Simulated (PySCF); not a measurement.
# MoI3: ligand-field states, part 2 of 2

PySCF 2.14.0. Atoms count from 0. The steps go on from the part before.

## (5) Ligand-field states: state-averaged CASSCF (pyramidal angle at 105°)

Job settings and geometry (Å):

```
{"job": {"kind": "lf", "basis": {"metal": "x2c-TZVPall", "ligand": "x2c-SVPall"}, "nevpt": true, "reuse": true}, "charge": 0, "metal": "Mo", "open_shell": "d3"}
Mo     0.000000     0.000000     0.000000
I      2.482429     0.000000    -0.665165
I     -1.241215     2.149847    -0.665165
I     -1.241215    -2.149847    -0.665165
```

With the program's defaults for keys left out, this is: state-averaged CASSCF of the metal d shell, SC-NEVPT2 on the averaged canonical orbitals, state-interaction spin-orbit coupling.

The program printed:

```text
basis functions 171, electrons 201, active (3e, 5o)
start from the orbitals of the previous structure
stage 1: DIIS on the effective Fock matrix, level shift 0.30
cycle   1  E = -25381.6220043097  dE = -2.538e+04  max|g| = 4.221e+00
cycle   2  E = -25382.3892503783  dE = -7.672e-01  max|g| = 3.101e-01
cycle   3  E = -25382.4695801896  dE = -8.033e-02  max|g| = 1.240e-01
cycle   4  E = -25382.4847960951  dE = -1.522e-02  max|g| = 4.078e-02
cycle   5  E = -25382.4873539837  dE = -2.558e-03  max|g| = 2.263e-02
cycle   6  E = -25382.4885212115  dE = -1.167e-03  max|g| = 1.269e-02
cycle   7  E = -25382.4890127265  dE = -4.915e-04  max|g| = 7.442e-03
cycle   8  E = -25382.4891283413  dE = -1.156e-04  max|g| = 4.928e-03
cycle   9  E = -25382.4891725498  dE = -4.421e-05  max|g| = 3.331e-03
cycle  10  E = -25382.4891871834  dE = -1.463e-05  max|g| = 1.962e-03
...
cycle  32  E = -25382.4891966786  dE = -7.276e-12  max|g| = 1.306e-05
cycle  33  E = -25382.4891966786  dE =  7.276e-12  max|g| = 1.378e-05
cycle  34  E = -25382.4891966785  dE =  4.729e-11  max|g| = 1.463e-05
cycle  35  E = -25382.4891966785  dE = -3.638e-12  max|g| = 1.496e-05
cycle  36  E = -25382.4891966786  dE = -3.638e-12  max|g| = 1.500e-05
cycle  37  E = -25382.4891966786  dE = -3.638e-11  max|g| = 1.474e-05
cycle  38  E = -25382.4891966786  dE = -6.185e-11  max|g| = 1.223e-05
cycle  39  E = -25382.4891966787  dE = -7.276e-12  max|g| = 1.128e-05
cycle  40  E = -25382.4891966787  dE = -1.455e-11  max|g| = 1.095e-05
stage 2: quasi-Newton rotations from the point of smallest gradient
cycle  42  E = -25382.4891966788  dE = -1.019e-10  max|g| = 2.955e-06
converged average energy = -25382.4891966788

 mult deg   label        CASSCF/cm-1   NEVPT2/cm-1
   4   1   4A2                 0.0           0.0
   4   1   4A1              6958.1        9072.5
   2   1   2A2             10814.2        9744.3
   2   2   2E              11094.0        9767.9
   4   1   4A2              9253.4       10676.6
   4   2   4E               8704.5       10948.1
   2   2   2E              12485.6       11153.2
   2   2   2E              14466.9       13926.2
   4   2   4E              10895.5       14468.8
   2   1   2A1             15982.8       15847.2
   2   2   2E              16846.6       16406.8
   2   1   2A1             17050.6       17919.0
   2   2   2E              18287.3       18781.2
   2   1   2A2             18622.7       19281.8
   2   1   2A1             19855.6       19995.2
   2   1   2A2             19700.1       20237.3
   4   1   4A2             18925.1       21090.1
   2   2   2E              24016.8       21974.2
   2   2   2E              21208.1       23053.4
   2   2   2E              21872.6       23800.2
   2   1   2A2             23588.3       25070.9
   2   1   2A1             25395.0       26015.8
   2   2   2E              27290.6       28458.8
   4   2   4E              27253.6       29734.2
   2   1   2A2             31656.2       31068.9
   2   2   2E              33697.8       32948.3
   2   1   2A1             35815.5       34828.2
   2   2   2E              33173.4       35422.6
   2   1   2A1             39772.9       37348.4
   2   2   2E              36394.3       37540.0
   2   1   2A2             37256.6       37712.0
   2   2   2E              44534.4       42276.7
   2   2   2E              56689.8       53933.3

spin-orbit levels / cm-1
      0.00  x2  4A2 0.99
     42.83  x2  4A2 1.00
   8927.23  x2  4A1 0.82 2E 0.13
   9020.96  x2  4A1 0.90 2E 0.04 2A2 0.04
   9616.20  x2  2E 0.59 2A2 0.33 4E 0.05
   9752.35  x2  2E 0.73 4A1 0.15 4A2 0.05
   9879.78  x2  2A2 0.61 2E 0.25 4A1 0.07
  10540.87  x2  4A2 0.53 2E 0.30 2E 0.09
  10615.66  x2  4A2 0.81 2E 0.09 2E 0.04
  10825.09  x2  4E 0.93
  10919.70  x2  4E 0.72 4A2 0.19 2E 0.07
  11037.46  x2  4E 0.78 2E 0.10 4A2 0.06
  11090.96  x2  4E 0.94
  11253.46  x2  2E 0.54 4A2 0.20 4E 0.17
  11391.21  x2  2E 0.75 4E 0.15 4A2 0.06
  13752.32  x2  2E 0.66 4E 0.31
  13998.20  x2  2E 0.73 4E 0.20 2E 0.05
  14518.31  x2  4E 0.92 2A1 0.04
  14614.47  x2  4E 0.96
  14802.82  x2  4E 0.76 2E 0.18
  14927.59  x2  4E 0.66 2E 0.30
  16146.34  x2  2A1 0.90 4E 0.05
  16408.17  x2  2E 0.95
  16657.24  x2  2E 0.95
  18042.91  x2  2A1 0.92
  18796.15  x2  2E 0.94
  18839.97  x2  2E 0.94
  19438.51  x2  2A2 0.94
  19996.42  x2  2A1 0.88 4A2 0.05 2A2 0.04
  20301.43  x2  2A2 0.93 2A1 0.03
```

It took 39 s on 1 thread of Arm Neoverse V2, shared host; peak memory 0.56 GiB.

Warnings kept with the result: strongly covalent, metal-shell active space is small for this complex.

Key values:

| quantity | value |
| --- | --- |
| spin-orbit constant ζ | 411 cm⁻¹ |

Powder susceptibility:

| T (K) | χT (cm³ K/mol) | μ(eff) |
| --- | --- | --- |
| 2 | 1.101 | 2.97 |
| 20 | 1.476 | 3.44 |
| 100 | 1.751 | 3.74 |
| 300 | 1.785 | 3.78 |

## (6) Ligand-field states: state-averaged CASSCF (pyramidal angle at 110°)

Job settings and geometry (Å):

```
{"job": {"kind": "lf", "basis": {"metal": "x2c-TZVPall", "ligand": "x2c-SVPall"}, "nevpt": true, "reuse": true}, "charge": 0, "metal": "Mo", "open_shell": "d3"}
Mo     0.000000     0.000000     0.000000
I      2.415010     0.000000    -0.878992
I     -1.207505     2.091460    -0.878992
I     -1.207505    -2.091460    -0.878992
```

With the program's defaults for keys left out, this is: state-averaged CASSCF of the metal d shell, SC-NEVPT2 on the averaged canonical orbitals, state-interaction spin-orbit coupling.

The program printed:

```text
basis functions 171, electrons 201, active (3e, 5o)
start from the orbitals of the previous structure
stage 1: DIIS on the effective Fock matrix, level shift 0.30
cycle   1  E = -25381.5822896702  dE = -2.538e+04  max|g| = 4.335e+00
cycle   2  E = -25382.3825558696  dE = -8.003e-01  max|g| = 3.159e-01
cycle   3  E = -25382.4641832751  dE = -8.163e-02  max|g| = 1.269e-01
cycle   4  E = -25382.4793259356  dE = -1.514e-02  max|g| = 4.256e-02
cycle   5  E = -25382.4817995596  dE = -2.474e-03  max|g| = 2.119e-02
cycle   6  E = -25382.4829743383  dE = -1.175e-03  max|g| = 1.117e-02
cycle   7  E = -25382.4834097655  dE = -4.354e-04  max|g| = 7.472e-03
cycle   8  E = -25382.4835219713  dE = -1.122e-04  max|g| = 5.060e-03
cycle   9  E = -25382.4835670567  dE = -4.509e-05  max|g| = 3.404e-03
cycle  10  E = -25382.4835830354  dE = -1.598e-05  max|g| = 2.072e-03
cycle  11  E = -25382.4835894033  dE = -6.368e-06  max|g| = 1.407e-03
cycle  12  E = -25382.4835916346  dE = -2.231e-06  max|g| = 9.422e-04
cycle  13  E = -25382.4835923562  dE = -7.217e-07  max|g| = 5.794e-04
cycle  14  E = -25382.4835925864  dE = -2.301e-07  max|g| = 3.485e-04
cycle  15  E = -25382.4835926886  dE = -1.022e-07  max|g| = 2.164e-04
cycle  16  E = -25382.4835927244  dE = -3.578e-08  max|g| = 1.304e-04
cycle  17  E = -25382.4835927389  dE = -1.450e-08  max|g| = 7.885e-05
cycle  18  E = -25382.4835927431  dE = -4.267e-09  max|g| = 4.248e-05
cycle  19  E = -25382.4835927457  dE = -2.612e-09  max|g| = 3.141e-05
cycle  20  E = -25382.4835927474  dE = -1.637e-09  max|g| = 2.525e-05
cycle  21  E = -25382.4835927483  dE = -9.240e-10  max|g| = 1.902e-05
cycle  22  E = -25382.4835927487  dE = -4.002e-10  max|g| = 1.580e-05
cycle  23  E = -25382.4835927490  dE = -2.510e-10  max|g| = 1.334e-05
cycle  24  E = -25382.4835927491  dE = -1.273e-10  max|g| = 1.185e-05
cycle  25  E = -25382.4835927492  dE = -1.346e-10  max|g| = 9.739e-06
converged average energy = -25382.4835927492

 mult deg   label        CASSCF/cm-1   NEVPT2/cm-1
   4   1   4A2                 0.0           0.0
   4   1   4A1              7456.3        9565.6
   2   1   2A2             10957.3        9762.4
   2   2   2E              11209.7        9782.7
   2   2   2E              12750.4       11276.7
   4   2   4E               9023.8       11334.6
   4   1   4A2             11330.3       12330.4
   2   2   2E              14987.1       14326.3
   4   2   4E              11639.0       14766.8
   2   1   2A1             16585.3       16361.1
   2   2   2E              17618.1       17431.9
   2   1   2A1             17493.9       18307.5
   2   2   2E              19055.2       19592.4
   2   1   2A1             19785.5       19867.8
   2   1   2A2             19904.0       20244.3
   2   1   2A2             20132.4       20933.9
   4   1   4A2             18512.6       20946.3
   2   2   2E              24485.7       22489.1
   2   2   2E              21763.0       23026.4
   2   2   2E              22818.8       24426.9
   2   1   2A2             24371.1       25496.0
   2   1   2A1             25829.2       26271.1
   2   2   2E              27381.2       28513.7
   4   2   4E              26794.2       29003.2
   2   1   2A2             31417.1       30741.5
   2   2   2E              34153.5       33221.1
   2   1   2A1             35145.5       34285.8
   2   2   2E              32950.7       34813.7
   2   1   2A2             36869.7       36997.9
   2   2   2E              36333.8       37083.7
   2   1   2A1             40648.9       37663.4
   2   2   2E              44415.2       41754.1
   2   2   2E              54928.5       51985.7

spin-orbit levels / cm-1
      0.00  x2  4A2 0.99
     43.77  x2  4A2 1.00
   9347.87  x2  4A1 0.62 2E 0.34
   9435.45  x2  4A1 0.73 2A2 0.15 2E 0.11
   9679.83  x2  2E 0.60 2A2 0.35 4E 0.03
   9892.99  x2  2E 0.60 4A1 0.34 4E 0.03
   9968.13  x2  2A2 0.49 4A1 0.25 2E 0.22
  10967.87  x2  2E 0.74 4E 0.16
  11231.69  x2  4E 0.70 2E 0.28
  11293.06  x2  4E 0.60 2E 0.32
  11404.25  x2  4E 0.97
  11436.37  x2  4E 0.77 2E 0.14
  11557.02  x2  4E 0.59 2E 0.33
  12332.21  x2  4A2 0.92 2E 0.04
  12398.18  x2  4A2 0.92 2E 0.04
  14103.66  x2  2E 0.64 4E 0.33
  14367.54  x2  2E 0.68 4E 0.25 2E 0.04
  14836.81  x2  4E 0.91 2A1 0.05
  14921.86  x2  4E 0.95
  15155.35  x2  4E 0.70 2E 0.24
  15231.90  x2  4E 0.64 2E 0.32
  16655.63  x2  2A1 0.90 4E 0.06
  17391.38  x2  2E 0.93 2A1 0.03
  17665.32  x2  2E 0.96
  18432.08  x2  2A1 0.93 2E 0.03
  19581.43  x2  2E 0.86 2A1 0.08
  19623.82  x2  2E 0.91 4A2 0.05
  19873.03  x2  2A1 0.83 2E 0.10 4A2 0.05
  20359.44  x2  2A2 0.94
  21001.54  x2  2A2 0.95
```

It took 29 s on 1 thread of Arm Neoverse V2, shared host; peak memory 0.57 GiB.

Warnings kept with the result: strongly covalent, metal-shell active space is small for this complex.

From this job:

| quantity | value |
| --- | --- |
| spin-orbit constant ζ | 406 cm⁻¹ |

Powder susceptibility:

| T (K) | χT (cm³ K/mol) | μ(eff) |
| --- | --- | --- |
| 2 | 1.087 | 2.95 |
| 20 | 1.461 | 3.42 |
| 100 | 1.750 | 3.74 |
| 300 | 1.787 | 3.78 |

## (7) The runs side by side

From the NEVPT2 states (cm⁻¹; the spread is that of the fitted one-electron ligand-field levels):

| step | setting | ground state | next state | orbital spread | Racah B | ζ | μ(eff), 300 K |
| --- | --- | --- | --- | --- | --- | --- | --- |
| 2 | as given | 4A2' | 4A1'' at 8578 | 17802 | 510 | 420 | 3.79 |
| 3 | pyramidal angle at 95 | 4A2 | 4A1 at 8668 | 17486 | 517 | 419 | 3.79 |
| 4 | pyramidal angle at 100 | 4A2 | 4A1 at 8787 | 16691 | 529 | 416 | 3.78 |
| 5 | pyramidal angle at 105 | 4A2 | 4A1 at 9072 | 15704 | 532 | 411 | 3.78 |
| 6 | pyramidal angle at 110 | 4A2 | 4A1 at 9566 | 14717 | 525 | 406 | 3.78 |

## (8) Results

The summary covers parts 1 to 2.

| quantity | value |
| --- | --- |
| spin-orbit constant ζ (step 2, state-averaged CASSCF) | 420 cm⁻¹ |
| ground multiplicity, μ(eff) at 300 K (step 2, 3 donors at 2.57 Å) | 4, 3.79 μB |
| ground multiplicity, μ(eff) at 300 K (step 3, 3 donors at 2.57 Å) | 4, 3.79 μB |
| ground multiplicity, μ(eff) at 300 K (step 4, 3 donors at 2.57 Å) | 4, 3.78 μB |
| ground multiplicity, μ(eff) at 300 K (step 5, 3 donors at 2.57 Å) | 4, 3.78 μB |
| ground multiplicity, μ(eff) at 300 K (step 6, 3 donors at 2.57 Å) | 4, 3.78 μB |

**Reading.** In step 2 ζ is 53 % of the free ion's 788 cm⁻¹: an effective value, diluted by mixing with the ligands. In step 2, χT goes from 1.22 at 2 K to 1.80 cm³ K/mol at 300 K, as higher levels fill or mix in. The spread of the ligand-field levels runs from 14717 cm⁻¹ (pyramidal angle at 110) to 17802 cm⁻¹ (as given); μ(eff) at 300 K: 3.78 to 3.79 μB. The bonding is strongly covalent, and an active space of the metal's shell alone is small for it, so these values are rough.
